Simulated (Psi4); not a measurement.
# TlF (SMILES [F][Tl]) at HSE06/def2-TZVPPD (core potential)

What is the energy change on altering one bond length of TlF at HSE06/def2-TZVPPD (core potential)? 

Program for the calculation: Psi4 1.11.

### Step 1. The molecule

TlF has 2 atoms, charge 0, and is taken as a singlet. SMILES: `[F][Tl]`. The bond length is the measured one.

Bond lengths: F1–Tl2 2.084 Å.

### Step 2. Energy and forces at HSE06/def2-TZVPPD (core potential)

ftl.in reads:

```
memory 1600 MB

molecule m {
  F      0.000000     0.000000     0.000000
  Tl     0.000000     0.000000     2.084438
  symmetry c1
  no_reorient
  no_com
}

set globals {
  basis def2-TZVPPD
  puream true
  e_convergence 1e-09
  d_convergence 1e-08
  scf_type pk
  dft_radial_points 99
  dft_spherical_points 590
}

energy_value, wavefunction = gradient("hse06", return_wfn=True)
oeprop(wavefunction, "MAYER_INDICES", "WIBERG_LOWDIN_INDICES", "DIPOLE")
print_variables()
```

On the command line:

```sh
$ psi4 -n 1 ftl.in ftl.out
```

ftl.out:

```text
[...]
    !!!  WARNING: ECP capability is in beta. Please check occupations closely.  !!!
[...]
  Running in c1 symmetry.
[...]
  Nuclear repulsion =   47.981514833557057
[...]
  Multiplicity = 1
[...]
  Nalpha       = 15
  Nbeta        = 15
[...]
    Number of basis functions: 96
[...]
   @RKS iter   1:  -272.16237574723647   -9.60411e-01   7.55629e-03 DIIS/ADIIS
[...]
   @RKS iter  12:  -272.37019793624950    1.26249e-10   9.77502e-10 DIIS
[...]
    Orbital Energies [Eh]
    ---------------------
    Doubly Occupied:
       1A    -24.639280     2A     -5.037196     3A     -3.004157
       4A     -3.004157     5A     -2.994816     6A     -1.061345
       7A     -0.646497     8A     -0.646497     9A     -0.638649
      10A     -0.638649    11A     -0.636707    12A     -0.408008
      13A     -0.315977    14A     -0.315977    15A     -0.278192
[...]
  @RKS Final Energy:  -272.37019793624950
   => Energetics <=
    Nuclear Repulsion Energy =             47.9815148335570569
    One-Electron Energy =                -538.0559744620564970
    Two-Electron Energy =                 237.5274903717922541
    DFT Exchange-Correlation Energy =     -19.8232286795423107
    Empirical Dispersion Energy =           0.0000000000000000
    VV10 Nonlocal Energy =                  0.0000000000000000
    Total Energy =                       -272.3701979362494967
[...]
  -Total Gradient:
     Atom            X                  Y                   Z
    ------   -----------------  -----------------  -----------------
       1       -0.000000000055    -0.000000000004     0.005949888018
       2        0.000000004997    -0.000000001354    -0.005986712988
[...]
 Multipole Moments:
 ------------------------------------------------------------------------------------
     Multipole            Electronic (a.u.)      Nuclear  (a.u.)        Total (a.u.)
 ------------------------------------------------------------------------------------
 L = 1.  Multiply by 2.5417464519 to convert [e a0] to [Debye]
 Dipole X            :          0.0000000            0.0000000            0.0000000
 Dipole Y            :          0.0000000            0.0000000            0.0000000
 Dipole Z            :        -81.1090899           82.7193559            1.6102660
 Magnitude           :                                                    1.6102660
[...]
```

It took 33 s on 1 thread of Intel Xeon Platinum 8375C at 2.90GHz (Ice Lake), shared host; peak memory 0.73 GiB.

### Step 3. The distorted shape at the same level

calc.in reads:

```
memory 1.6 GB

molecule system {
  0 1
  F      0.00000000     0.00000000    -1.18176291
  Tl     0.00000000     0.00000000     3.93901694
  units bohr
  symmetry c1
  no_reorient
  no_com
}

set basis def2-TZVPPD
set puream true
set e_convergence 1e-09
set d_convergence 1e-08
set scf_type pk
set dft_radial_points 99
set dft_spherical_points 590

result, w = gradient("hse06", return_wfn=True)
oeprop(w, "DIPOLE", "WIBERG_LOWDIN_INDICES", "MULLIKEN_CHARGES")
```

On the command line:

```sh
$ psi4 -n 1 calc.in calc.out
```

calc.out:

```text
[...]
    !!!  WARNING: ECP capability is in beta. Please check occupations closely.  !!!
[...]
  Running in c1 symmetry.
[...]
  Nuclear repulsion =   36.908440811022174
[...]
  Multiplicity = 1
[...]
  Nalpha       = 15
  Nbeta        = 15
[...]
    Number of basis functions: 96
[...]
   @RKS iter   1:  -272.11953852811047   -1.00490e+00   7.56172e-03 ADIIS/DIIS
[...]
   @RKS iter  13:  -272.33037765630405   -1.07320e-10   2.54501e-09 DIIS
[...]
    Orbital Energies [Eh]
    ---------------------
    Doubly Occupied:
       1A    -24.574389     2A     -5.081554     3A     -3.047146
       4A     -3.047146     5A     -3.040876     6A     -0.972471
       7A     -0.687471     8A     -0.687471     9A     -0.680502
      10A     -0.680502    11A     -0.677892    12A     -0.409755
      13A     -0.247228    14A     -0.241309    15A     -0.241309
[...]
  @RKS Final Energy:  -272.33037765630405
   => Energetics <=
    Nuclear Repulsion Energy =             36.9084408110221744
    One-Electron Energy =                -515.7615839964486213
    Two-Electron Energy =                 226.2951649763277544
    DFT Exchange-Correlation Energy =     -19.7723994472053626
    Empirical Dispersion Energy =           0.0000000000000000
    VV10 Nonlocal Energy =                  0.0000000000000000
    Total Energy =                       -272.3303776563040515
[...]
  -Total Gradient:
     Atom            X                  Y                   Z
    ------   -----------------  -----------------  -----------------
       1       -0.000000000070     0.000000000077    -0.044782052942
       2       -0.000000004309     0.000000002192     0.044752136758
[...]
 Multipole Moments:
 ------------------------------------------------------------------------------------
     Multipole            Electronic (a.u.)      Nuclear  (a.u.)        Total (a.u.)
 ------------------------------------------------------------------------------------
 L = 1.  Multiply by 2.5417464519 to convert [e a0] to [Debye]
 Dipole X            :          0.0000000            0.0000000            0.0000000
 Dipole Y            :         -0.0000000            0.0000000           -0.0000000
 Dipole Z            :        -68.8477427           72.0834895            3.2357468
 Magnitude           :                                                    3.2357468
[...]
  Mulliken Charges: (a.u.)
   Center  Symbol    Alpha    Beta     Spin     Total
       1     F     4.88629  4.88629  0.00000 -0.77257
       2    TL    10.11371 10.11371  0.00000  0.77257
   Total alpha = 15.00000, Total beta = 15.00000, Total charge =  0.00000
  Wiberg Bond Indices using Orthogonal Lowdin Orbitals:
[...]
```

It took 33 s on 1 thread of Intel Xeon Platinum 8375C at 2.90GHz (Ice Lake), shared host; peak memory 0.72 GiB.

### Step 4. Outcome

At HSE06/def2-TZVPPD (core potential):

```
                                                          quantity          value
                                         first shape: total energy  -272.37020 Eh
                                        first shape: dipole moment         4.09 D
                                          first shape: HOMO energy       -7.57 eV
                                          first shape: LUMO energy       -1.95 eV
                                        first shape: HOMO–LUMO gap        5.62 eV
                             first shape: largest force on an atom     0.308 eV/Å
                                     distorted shape: total energy  -272.33038 Eh
                                    distorted shape: dipole moment         8.22 D
                                      distorted shape: HOMO energy       -6.57 eV
                                      distorted shape: LUMO energy       -2.76 eV
                                    distorted shape: HOMO–LUMO gap        3.80 eV
                         distorted shape: largest force on an atom     2.303 eV/Å
energy change with the F1–Tl2 bond stretched from 2.084 to 2.710 Å       1.084 eV
```

With the F1–Tl2 bond stretched from 2.084 to 2.710 Å the energy rises by 1.08 eV (25 kcal/mol). The first shape isn't relaxed at this level, so the change isn't measured from a minimum. The largest force (first shape) is 0.31 eV/Å: the shape isn't a stationary point for this species at this level.
